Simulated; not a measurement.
# LiAuS2 (NaFeO2 type): one cell, many starting occupations, part 2 of 2

Task: map the metastable states of LiAuS2 (NaFeO2 type) by varying the start. Cell and atoms stay fixed. The start comes from a prototype table, not from a measured structure.

DFT LDA+U (U_eff = 1 eV on Au d, around-mean-field double counting), plane waves, PAW, no spin–orbit coupling unless a run says so. The steps go on from the part before.

**5. Random orbitals: fully mixed, first filling**

input.yaml reads:

```yaml
crystal:
  lattice:
    - [1.90837258, 1.10179942, 6.9281207]
    - [-1.90837258, -1.10179943, 13.8562414]
    - [0.0, -4.4071977, 13.8562414]
  atoms:
    - { symbol: Li, position: [0.5, 0.5, 0.0] }
    - { symbol: Au, position: [0.0, 0.0, 0.0], spin: 2.0 }
    - { symbol: S, position: [0.2667, 0.2667, 0.0] }
    - { symbol: S, position: [0.7333, 0.7333, 0.0] }
    - { symbol: Li, position: [0.5, 0.5, 0.5] }
    - { symbol: Au, position: [0.0, 0.0, 0.5], spin: -2.0 }
    - { symbol: S, position: [0.2667, 0.2667, 0.5] }
    - { symbol: S, position: [0.7333, 0.7333, 0.5] }
basis:
  ecutwfc: 420
  ecutrho_ratio: 4
kpoints:
  mp_grid: { grid: [6, 6, 6] }
hamiltonian:
  xc: lda
  hubbard:
    sites:
      - { site: 1, l: d, u_eff: 1.0, starting_ns: [{ spin: up, occupation_matrix: s1up }, { spin: down, occupation_matrix: s1down }] }
      - { site: 5, l: d, u_eff: 1.0, starting_ns: [{ spin: up, occupation_matrix: s5up }, { spin: down, occupation_matrix: s5down }] }
    double_counting: amf
    occupation_matrices:
      s1up:
        matrix:
          - [0.97, 0.0, 0.0, 0.0, 0.0]
          - [0.0, 0.97, 0.0, 0.0, 0.0]
          - [0.0, 0.0, 0.97, 0.0, 0.0]
          - [0.0, 0.0, 0.0, 0.97, 0.0]
          - [0.0, 0.0, 0.0, 0.0, 0.97]
      s1down:
        matrix:
          - [0.71957, -0.32118, -0.24302, 0.0944, -0.06376]
          - [-0.32118, 0.39126, -0.0673, 0.30963, 0.10632]
          - [-0.24302, -0.0673, 0.37618, -0.18461, -0.3374]
          - [0.0944, 0.30963, -0.18461, 0.72129, -0.18856]
          - [-0.06376, 0.10632, -0.3374, -0.18856, 0.7417]
      s5up:
        matrix:
          - [0.71957, -0.32118, -0.24302, 0.0944, -0.06376]
          - [-0.32118, 0.39126, -0.0673, 0.30963, 0.10632]
          - [-0.24302, -0.0673, 0.37618, -0.18461, -0.3374]
          - [0.0944, 0.30963, -0.18461, 0.72129, -0.18856]
          - [-0.06376, 0.10632, -0.3374, -0.18856, 0.7417]
      s5down:
        matrix:
          - [0.97, 0.0, 0.0, 0.0, 0.0]
          - [0.0, 0.97, 0.0, 0.0, 0.0]
          - [0.0, 0.0, 0.97, 0.0, 0.0]
          - [0.0, 0.0, 0.0, 0.97, 0.0]
          - [0.0, 0.0, 0.0, 0.0, 0.97]
    ns_hold: until_converged
scf:
  occupations: { method: gaussian, width: 0.05 }
  lower_state_search: "off"
  max_iter: 150
output:
  forces: true
  stress: true
  eigenvalues: true
  populations: true
  hubbard: { sites: [{ site: 1, l: d }, { site: 5, l: d }] }
  write_density: true
  write_potential: true
  elf: true
  volumetric_format: npy
magnetization:
  spin_polarized: true
```

The typed matrices put 0.97 on the chosen orbitals and 0.02 on the others, and are held until the SCF converges, then released.

Started as:

```bash
$ dft run input.yaml --threads 4 --pin off --max-ram 6144MiB --backend cpu --events-out ev --progress --plain --runs-dir out
```

Standard output, shortened:

```text
Warning: crystal.symmetry: narrowed to the stabiliser of the occupation matrices — unitary ops 4 → 2, anti-unitary 4 → 2; lowered by the specified shells (site 1, l: d), (site 5, l: d); largest admitted image defect 4.4e-16, smallest excluded 7.8e-1 — at a splitting's scale: the group the [...]
Warning: RAYON_NUM_THREADS=4 ignored (pool sized by the plan → 4); use --threads N
Li: projections on atomic orbitals take those of the free atom 1s2 2s1, of charge +0.00 (hamiltonian.pseudopotentials.projection_atoms); the dataset's partial waves leave at most 8.9e-11 of an orbital's norm unspanned inside its sphere
Au: projections on atomic orbitals take those of the free atom [Kr 4d10 4f14] 5s2 5p6 5d10 6s1, of charge +0.00 (hamiltonian.pseudopotentials.projection_atoms); the dataset's partial waves leave at most 9.9e-5 of an orbital's norm unspanned inside its sphere
S: projections on atomic orbitals take those of the free atom [Ne] 3s2 3p4, of charge +0.00 (hamiltonian.pseudopotentials.projection_atoms); the dataset's partial waves leave at most 1.6e-7 of an orbital's norm unspanned inside its sphere
[...]
Pseudopotentials: kind: paw
Pseudopotential: Li, paw, valence charge 3, recommended cutoff 420 eV (normal), Li.paw
Pseudopotential: Au, paw, valence charge 19, recommended cutoff 420 eV (normal), Au.paw
[...]
WARN: the starting moments were not kept: the SCF closed with an absolute magnetisation of 1.2e-5 μB, where they sum to 4 μB in size (2 sites). That is at most 0.1 of that sum. Measured as dr2_m measures the in/out step, that magnetisation stands 1.3e-11 eV from none, at or under the [...]
WARN: hamiltonian.hubbard: on 2 of 4 specified blocks the occupation matrix of this SCF's result fails the test of the specified filling. At site 1 ↓ (sites count from 0 in the list of atoms of the cell that this SCF solves) the least filled combination of the orbitals specified full has [...]
  Au1 d_5D dn     Tr n = 4.7119  λ = 0.865 0.871 0.991 0.992 0.993  [xz 0.48 (Eg 1.00) Eg(1.00)/Ag(1.00) | yz 0.48 (Eg 1.00) Eg(1.00)/Bg(1.00) | xy 0.48 (T2g 1.00) Eg(1.00)/Ag(1.00) | x2-y2 0.48 (T2g 1.00) Eg(1.00)/Bg(1.00) | z2 1.00 (T2g 1.00) A1g(1.00)/Ag(1.00)]
  specified occupation → Au1 d_5D up: matrix, ‖Δ‖_F = 0.1488, Tr Δ = +0.1381, displaced = 0.1344, d_λ = 0.1488; orbital distance = 0.0000
  specified occupation → Au1 d_5D dn: matrix, ‖Δ‖_F = 1.3036, Tr Δ = -1.7619, displaced = 0.9807, d_λ = 1.2002; orbital distance = 1.4912
  Au5 d_5D: site group D3d (-3m); on the run's cell C2h (2/m)
  Au5 d_5D up     Tr n = 4.7119  λ = 0.865 0.871 0.991 0.992 0.993  [xz 0.48 (Eg 1.00) Eg(1.00)/Ag(1.00) | yz 0.48 (Eg 1.00) Eg(1.00)/Bg(1.00) | xy 0.48 (T2g 1.00) Eg(1.00)/Ag(1.00) | x2-y2 0.48 (T2g 1.00) Eg(1.00)/Bg(1.00) | z2 1.00 (T2g 1.00) A1g(1.00)/Ag(1.00)]
  Au5 d_5D dn     Tr n = 4.7119  λ = 0.865 0.871 0.991 0.992 0.993  [xz 0.48 (Eg 1.00) Eg(1.00)/Ag(1.00) | yz 0.48 (Eg 1.00) Eg(1.00)/Bg(1.00) | xy 0.48 (T2g 1.00) Eg(1.00)/Ag(1.00) | x2-y2 0.48 (T2g 1.00) Eg(1.00)/Bg(1.00) | z2 1.00 (T2g 1.00) A1g(1.00)/Ag(1.00)]
  specified occupation → Au5 d_5D up: matrix, ‖Δ‖_F = 1.3036, Tr Δ = -1.7619, displaced = 0.9807, d_λ = 1.2002; orbital distance = 1.4912
  specified occupation → Au5 d_5D dn: matrix, ‖Δ‖_F = 0.1488, Tr Δ = +0.1381, displaced = 0.1344, d_λ = 0.1488; orbital distance = 0.0000
  Tr n, λ and their labels are of the run-group-symmetrised matrices; stabiliser: 16 of 16 elements of G0×{1,Θ} (closed), max defect 2.3e-6 at τ = 3.7e-5
```

It took 23 s on 4 threads of Intel Xeon 6975P-C (Granite Rapids), shared host; peak memory 1.9 GiB.

Result: no gap, pressure -9.8 GPa, no moment over 0.05 μB in any sphere, largest force component 0.38 eV/Å, 2 symmetry operations imposed. The program reports that the typed filling wasn't kept.

The shells' filling, with natural orbitals sorted by occupation:

| shell | channel | electrons | over 0.8 | 0.2 to 0.8 | under 0.2 |
| --- | --- | --- | --- | --- | --- |
| Au 5d (atom 2) | up | 4.71 | 5 | 0 | 0 |
| Au 5d (atom 2) | down | 4.71 | 5 | 0 | 0 |

Density in a lattice plane of the grid's cell (edges 7.27 and 14.03 Å, at 0.000 of the third edge), which holds Li and Au and S.

Ten even steps from '0' (0.02 e/Å³) to '9' (15.02 e/Å³):
```
272000000000
003100000000
000000000000
000000000000
000000000000
000000000000
000000000000
000000000000
000002000000
000000500000
000000020000
000000000000
000000000000
000000000000
000000000000
000000000000
000000000000
000000000130
200000000027
930000000003
```
Columns run along the first of these edges and rows up along the second, over one cell in 12 and 20 even steps from the bottom left corner. Atoms in the plane (fractional): Li at (0.50, 0.50), Au at (0.00, 0.00), S at (0.27, 0.27), S at (0.73, 0.73).

ELF in the same plane.

Ten even steps from '0' (0.01) to '9' (0.98):
```
564235310002
245337862000
012426888400
000122767850
100001282396
610000017348
850000001677
873020000048
564129100001
012104940121
510000192146
884000002037
877610000005
684371000001
169328210000
005876722100
000488862421
200026873354
520001353246
852111011125
```
Columns run along the first of these edges and rows up along the second, over one cell in 12 and 20 even steps from the bottom left corner. Atoms in the plane (fractional): Li at (0.50, 0.50), Au at (0.00, 0.00), S at (0.27, 0.27), S at (0.73, 0.73).

Both are smooth fields of the valence electrons: close to the nuclei they are not physical.

The highest ELF values outside the cores: 0.91 beside S, off the lines to its neighbours, 0.9 Å from S; 0.90 in the shell around S, 0.8 Å from S.

**6. Random orbitals: drawn by pairs, first filling**

input.yaml, as its differences from that of step 5:

```diff
@@ -36,14 +36,14 @@
         matrix:
-          - [0.71957, -0.32118, -0.24302, 0.0944, -0.06376]
-          - [-0.32118, 0.39126, -0.0673, 0.30963, 0.10632]
-          - [-0.24302, -0.0673, 0.37618, -0.18461, -0.3374]
-          - [0.0944, 0.30963, -0.18461, 0.72129, -0.18856]
-          - [-0.06376, 0.10632, -0.3374, -0.18856, 0.7417]
+          - [0.73413, 0.0, -0.41042, 0.0, 0.0]
+          - [0.0, 0.97, 0.0, 0.0, 0.0]
+          - [-0.41042, 0.0, 0.25587, 0.0, 0.0]
+          - [0.0, 0.0, 0.0, 0.73413, 0.41042]
+          - [0.0, 0.0, 0.0, 0.41042, 0.25587]
       s5up:
         matrix:
-          - [0.71957, -0.32118, -0.24302, 0.0944, -0.06376]
-          - [-0.32118, 0.39126, -0.0673, 0.30963, 0.10632]
-          - [-0.24302, -0.0673, 0.37618, -0.18461, -0.3374]
-          - [0.0944, 0.30963, -0.18461, 0.72129, -0.18856]
-          - [-0.06376, 0.10632, -0.3374, -0.18856, 0.7417]
+          - [0.73413, 0.0, -0.41042, 0.0, 0.0]
+          - [0.0, 0.97, 0.0, 0.0, 0.0]
+          - [-0.41042, 0.0, 0.25587, 0.0, 0.0]
+          - [0.0, 0.0, 0.0, 0.73413, 0.41042]
+          - [0.0, 0.0, 0.0, 0.41042, 0.25587]
       s5down:
@@ -66,6 +66,2 @@
   hubbard: { sites: [{ site: 1, l: d }, { site: 5, l: d }] }
-  write_density: true
-  write_potential: true
-  elf: true
-  volumetric_format: npy
 magnetization:
```

The typed matrices put 0.97 on the chosen orbitals and 0.02 on the others, and are held until the SCF converges, then released.

Started as:

```bash
$ dft run input.yaml --threads 4 --pin off --max-ram 6144MiB --backend cpu --events-out ev --progress --plain --runs-dir out
```

Standard output, shortened:

```text
Warning: crystal.symmetry: narrowed to the stabiliser of the occupation matrices — unitary ops 4 → 2, anti-unitary 4 → 2; lowered by the specified shells (site 1, l: d), (site 5, l: d); largest admitted image defect 4.4e-16, smallest excluded 7.1e-1 — at a splitting's scale: the group the [...]
Warning: RAYON_NUM_THREADS=4 ignored (pool sized by the plan → 4); use --threads N
Li: projections on atomic orbitals take those of the free atom 1s2 2s1, of charge +0.00 (hamiltonian.pseudopotentials.projection_atoms); the dataset's partial waves leave at most 8.9e-11 of an orbital's norm unspanned inside its sphere
Au: projections on atomic orbitals take those of the free atom [Kr 4d10 4f14] 5s2 5p6 5d10 6s1, of charge +0.00 (hamiltonian.pseudopotentials.projection_atoms); the dataset's partial waves leave at most 9.9e-5 of an orbital's norm unspanned inside its sphere
S: projections on atomic orbitals take those of the free atom [Ne] 3s2 3p4, of charge +0.00 (hamiltonian.pseudopotentials.projection_atoms); the dataset's partial waves leave at most 1.6e-7 of an orbital's norm unspanned inside its sphere
[...]
[... 3 set-up lines as earlier in the session ...]
[...]
WARN: the starting moments were not kept: the SCF closed with an absolute magnetisation of 1.5e-5 μB, where they sum to 4 μB in size (2 sites). That is at most 0.1 of that sum. Measured as dr2_m measures the in/out step, that magnetisation stands 1.7e-11 eV from none, at or under the [...]
WARN: hamiltonian.hubbard: on 2 of 4 specified blocks the occupation matrix of this SCF's result fails the test of the specified filling. At site 1 ↓ (sites count from 0 in the list of atoms of the cell that this SCF solves) the least filled combination of the orbitals specified full has [...]
  Au1 d_5D dn     Tr n = 4.7119  λ = 0.865 0.871 0.991 0.992 0.993  [xz 0.48 (Eg 1.00) Eg(1.00)/Ag(1.00) | yz 0.48 (Eg 1.00) Eg(1.00)/Bg(1.00) | 2× xy 0.32 (T2g 1.00) Eg(1.00)/Ag(0.50) | z2 1.00 (T2g 1.00) A1g(1.00)/Ag(1.00)]
  specified occupation → Au1 d_5D up: matrix, ‖Δ‖_F = 0.1488, Tr Δ = +0.1381, displaced = 0.1344, d_λ = 0.1488; orbital distance = 0.0000
  specified occupation → Au1 d_5D dn: matrix, ‖Δ‖_F = 1.3094, Tr Δ = -1.7619, displaced = 0.9879, d_λ = 1.2003; orbital distance = 1.5220
  Au5 d_5D: site group D3d (-3m); on the run's cell C2h (2/m)
  Au5 d_5D up     Tr n = 4.7119  λ = 0.865 0.871 0.991 0.992 0.993  [xz 0.48 (Eg 1.00) Eg(1.00)/Ag(1.00) | yz 0.48 (Eg 1.00) Eg(1.00)/Bg(1.00) | 2× xy 0.32 (T2g 1.00) Eg(1.00)/Ag(0.50) | z2 1.00 (T2g 1.00) A1g(1.00)/Ag(1.00)]
  Au5 d_5D dn     Tr n = 4.7119  λ = 0.865 0.871 0.991 0.992 0.993  [xz 0.48 (Eg 1.00) Eg(1.00)/Ag(1.00) | yz 0.48 (Eg 1.00) Eg(1.00)/Bg(1.00) | 2× xy 0.32 (T2g 1.00) Eg(1.00)/Ag(0.50) | z2 1.00 (T2g 1.00) A1g(1.00)/Ag(1.00)]
  specified occupation → Au5 d_5D up: matrix, ‖Δ‖_F = 1.3094, Tr Δ = -1.7619, displaced = 0.9879, d_λ = 1.2003; orbital distance = 1.5220
  specified occupation → Au5 d_5D dn: matrix, ‖Δ‖_F = 0.1488, Tr Δ = +0.1381, displaced = 0.1344, d_λ = 0.1488; orbital distance = 0.0000
  Tr n, λ and their labels are of the run-group-symmetrised matrices; stabiliser: 16 of 16 elements of G0×{1,Θ} (closed), max defect 2.7e-6 at τ = 1.1e-4
```

Run time: 20 s. Hardware: 4 threads of Intel Xeon 6975P-C (Granite Rapids), shared host; peak memory 1.9 GiB.

Result: no gap, pressure -9.8 GPa, no moment over 0.05 μB in any sphere, largest force component 0.38 eV/Å, 2 symmetry operations imposed. The program reports that the typed filling wasn't kept.

The shells' filling, with natural orbitals sorted by occupation:

| shell | channel | electrons | over 0.8 | 0.2 to 0.8 | under 0.2 |
| --- | --- | --- | --- | --- | --- |
| Au 5d (atom 2) | up | 4.71 | 5 | 0 | 0 |
| Au 5d (atom 2) | down | 4.71 | 5 | 0 | 0 |

**7. From atoms, default search**

input.yaml reads:

```yaml
crystal:
  lattice:
    - [1.90837258, 1.10179942, 6.9281207]
    - [-1.90837258, -1.10179943, 13.8562414]
    - [0.0, -4.4071977, 13.8562414]
  atoms:
    - { symbol: Li, position: [0.5, 0.5, 0.0] }
    - { symbol: Au, position: [0.0, 0.0, 0.0], spin: 2.0 }
    - { symbol: S, position: [0.2667, 0.2667, 0.0] }
    - { symbol: S, position: [0.7333, 0.7333, 0.0] }
    - { symbol: Li, position: [0.5, 0.5, 0.5] }
    - { symbol: Au, position: [0.0, 0.0, 0.5], spin: -2.0 }
    - { symbol: S, position: [0.2667, 0.2667, 0.5] }
    - { symbol: S, position: [0.7333, 0.7333, 0.5] }
basis:
  ecutwfc: 420
  ecutrho_ratio: 4
kpoints:
  mp_grid: { grid: [6, 6, 6] }
hamiltonian:
  xc: lda
  hubbard:
    sites: [{ site: 1, l: d, u_eff: 1.0 }, { site: 5, l: d, u_eff: 1.0 }]
    double_counting: amf
scf:
  occupations: { method: gaussian, width: 0.05 }
output:
  forces: true
  stress: true
  eigenvalues: true
  populations: true
  hubbard: { sites: [{ site: 1, l: d }, { site: 5, l: d }] }
  write_density: true
  write_potential: true
  elf: true
  volumetric_format: npy
magnetization:
  spin_polarized: true
```

Started as:

```bash
$ dft run input.yaml --threads 4 --pin off --max-ram 6144MiB --backend cpu --events-out ev --progress --plain --runs-dir out
```

Standard output, shortened:

```text
Warning: RAYON_NUM_THREADS=4 ignored (pool sized by the plan → 4); use --threads N
Li: projections on atomic orbitals take those of the free atom 1s2 2s1, of charge +0.00 (hamiltonian.pseudopotentials.projection_atoms); the dataset's partial waves leave at most 8.9e-11 of an orbital's norm unspanned inside its sphere
Au: projections on atomic orbitals take those of the free atom [Kr 4d10 4f14] 5s2 5p6 5d10 6s1, of charge +0.00 (hamiltonian.pseudopotentials.projection_atoms); the dataset's partial waves leave at most 9.9e-5 of an orbital's norm unspanned inside its sphere
S: projections on atomic orbitals take those of the free atom [Ne] 3s2 3p4, of charge +0.00 (hamiltonian.pseudopotentials.projection_atoms); the dataset's partial waves leave at most 1.6e-7 of an orbital's norm unspanned inside its sphere
[...]
[... 3 set-up lines as earlier in the session ...]
[...]
WARN: the starting moments were not kept: the SCF closed with an absolute magnetisation of 2.1e-5 μB, where they sum to 4 μB in size (2 sites). That is at most 0.1 of that sum. Measured as dr2_m measures the in/out step, that magnetisation stands 3.5e-11 eV from none, at or under the [...]
  Au1 d_5D up     Tr n = 4.7119  λ = 0.865 0.871 0.991 0.992 0.993  [xz 0.48 (Eg 1.00) Eg(1.00)/Ag(1.00) | yz 0.48 (Eg 1.00) Eg(1.00)/Bg(1.00) | xy 0.48 (T2g 1.00) Eg(1.00)/Ag(1.00) | x2-y2 0.48 (T2g 1.00) Eg(1.00)/Bg(1.00) | z2 1.00 (T2g 1.00) A1g(1.00)/Ag(1.00)]
  Au1 d_5D dn     Tr n = 4.7119  λ = 0.865 0.871 0.991 0.992 0.993  [xz 0.48 (Eg 1.00) Eg(1.00)/Ag(1.00) | yz 0.48 (Eg 1.00) Eg(1.00)/Bg(1.00) | xy 0.48 (T2g 1.00) Eg(1.00)/Ag(1.00) | x2-y2 0.48 (T2g 1.00) Eg(1.00)/Bg(1.00) | z2 1.00 (T2g 1.00) A1g(1.00)/Ag(1.00)]
  Au5 d_5D: site group D3d (-3m); on the run's cell C2h (2/m)
  Au5 d_5D up     Tr n = 4.7119  λ = 0.865 0.871 0.991 0.992 0.993  [xz 0.48 (Eg 1.00) Eg(1.00)/Ag(1.00) | yz 0.48 (Eg 1.00) Eg(1.00)/Bg(1.00) | xy 0.48 (T2g 1.00) Eg(1.00)/Ag(1.00) | x2-y2 0.48 (T2g 1.00) Eg(1.00)/Bg(1.00) | z2 1.00 (T2g 1.00) A1g(1.00)/Ag(1.00)]
  Au5 d_5D dn     Tr n = 4.7119  λ = 0.865 0.871 0.991 0.992 0.993  [xz 0.48 (Eg 1.00) Eg(1.00)/Ag(1.00) | yz 0.48 (Eg 1.00) Eg(1.00)/Bg(1.00) | xy 0.48 (T2g 1.00) Eg(1.00)/Ag(1.00) | x2-y2 0.48 (T2g 1.00) Eg(1.00)/Bg(1.00) | z2 1.00 (T2g 1.00) A1g(1.00)/Ag(1.00)]
  Tr n, λ and their labels are of the run-group-symmetrised matrices; stabiliser: 16 of 16 elements of G0×{1,Θ} (closed), max defect 3.9e-6 at τ = 7.5e-5
```

Run time: 15 s. Hardware: 4 threads of Intel Xeon 6975P-C (Granite Rapids), shared host; peak memory 1.6 GiB.

It ends with no gap, pressure -9.8 GPa, no moment over 0.05 μB in any sphere, largest force component 0.38 eV/Å, 4 symmetry operations imposed.

How the shells are filled (orbitals counted by the eigenvalues of the occupation matrices):

| shell | channel | electrons | over 0.8 | 0.2 to 0.8 | under 0.2 |
| --- | --- | --- | --- | --- | --- |
| Au 5d (atom 2) | up | 4.71 | 5 | 0 | 0 |
| Au 5d (atom 2) | down | 4.71 | 5 | 0 | 0 |

Density in a lattice plane of the grid's cell (edges 7.27 and 14.03 Å, at 0.000 of the third edge), which holds Li and Au and S.

Values in e/Å³, 12 rows by 6 columns:
```
 0.40  6.33  0.31  0.19  0.03  0.02
 0.03  0.20  0.51  0.92  0.53  0.03
 0.03  0.03  0.08  0.16  0.65  0.62
 0.28  0.02  0.03  0.04  0.15  0.99
 0.54  0.09  0.51  0.03  0.03  0.13
 0.11  0.10  0.04  8.12  0.04  0.10
 0.54  0.13  0.03  0.03  0.51  0.09
 0.28  0.99  0.15  0.04  0.03  0.02
 0.03  0.62  0.65  0.16  0.08  0.03
 0.03  0.03  0.53  0.92  0.51  0.20
 0.40  0.02  0.03  0.19  0.31  6.33
15.02  0.35  0.05  0.02  0.05  0.35
```
Columns run along the first of these edges and rows up along the second, over one cell in 6 and 12 even steps from the bottom left corner. Atoms in the plane (fractional): Li at (0.50, 0.50), Au at (0.00, 0.00), S at (0.27, 0.27), S at (0.73, 0.73).

ELF in the same plane.

Ten even steps from '0' (0.01) to '9' (0.98):
```
564235310002
245337862000
012426888400
000122767850
100001282396
610000017348
850000001677
873020000048
564129100001
012104940121
510000192146
884000002037
877610000005
684371000001
169328210000
005876722100
000488862421
200026873354
520001353246
852111011125
```
Columns run along the first of these edges and rows up along the second, over one cell in 12 and 20 even steps from the bottom left corner. Atoms in the plane (fractional): Li at (0.50, 0.50), Au at (0.00, 0.00), S at (0.27, 0.27), S at (0.73, 0.73).

Both are smooth fields of the valence electrons: close to the nuclei they are not physical.

Outside the cores ELF peaks at 0.91 beside S, off the lines to its neighbours, 0.9 Å from S; 0.90 in the shell around S, 0.8 Å from S.

**8. The states in order of energy**

This closing draws on all 2 parts.

Energies count from the lowest free state and have the smearing extrapolated to zero.

| start | energy (meV/atom) | gap (eV) | pressure (GPa) | largest moment (μB) | SCF cycles | time |
| --- | --- | --- | --- | --- | --- | --- |
| natural orbitals of the symmetric run, filled by rank | 0.0 | metal | -9.8 | 0.00 | 20 | 19 s |
| from atoms, symmetry kept, no search | 0.0 | metal | -9.8 | 0.00 | 16 | 12 s |
| from atoms, default search | 0.0 | metal | -9.8 | 0.00 | 16 | 15 s |
| random orbitals: fully mixed, first filling | 0.0 | metal | -9.8 | 0.00 | 26 | 23 s |
| random orbitals: drawn by pairs, first filling | 0.0 | metal | -9.8 | 0.00 | 24 | 20 s |
| random orbitals: single harmonics, first filling | 0.0 | metal | -9.8 | 0.00 | 16 | 17 s |

The 6 free runs end within about 1 meV/atom of each other. The run with the program's default settings reaches the lowest one found. Around-mean-field double counting penalises high spin, so low-spin or metallic winners can come from that choice. The lowest state found need not be the ground state, and the geometry wasn't relaxed for any of them. Spin–orbit coupling is left out.
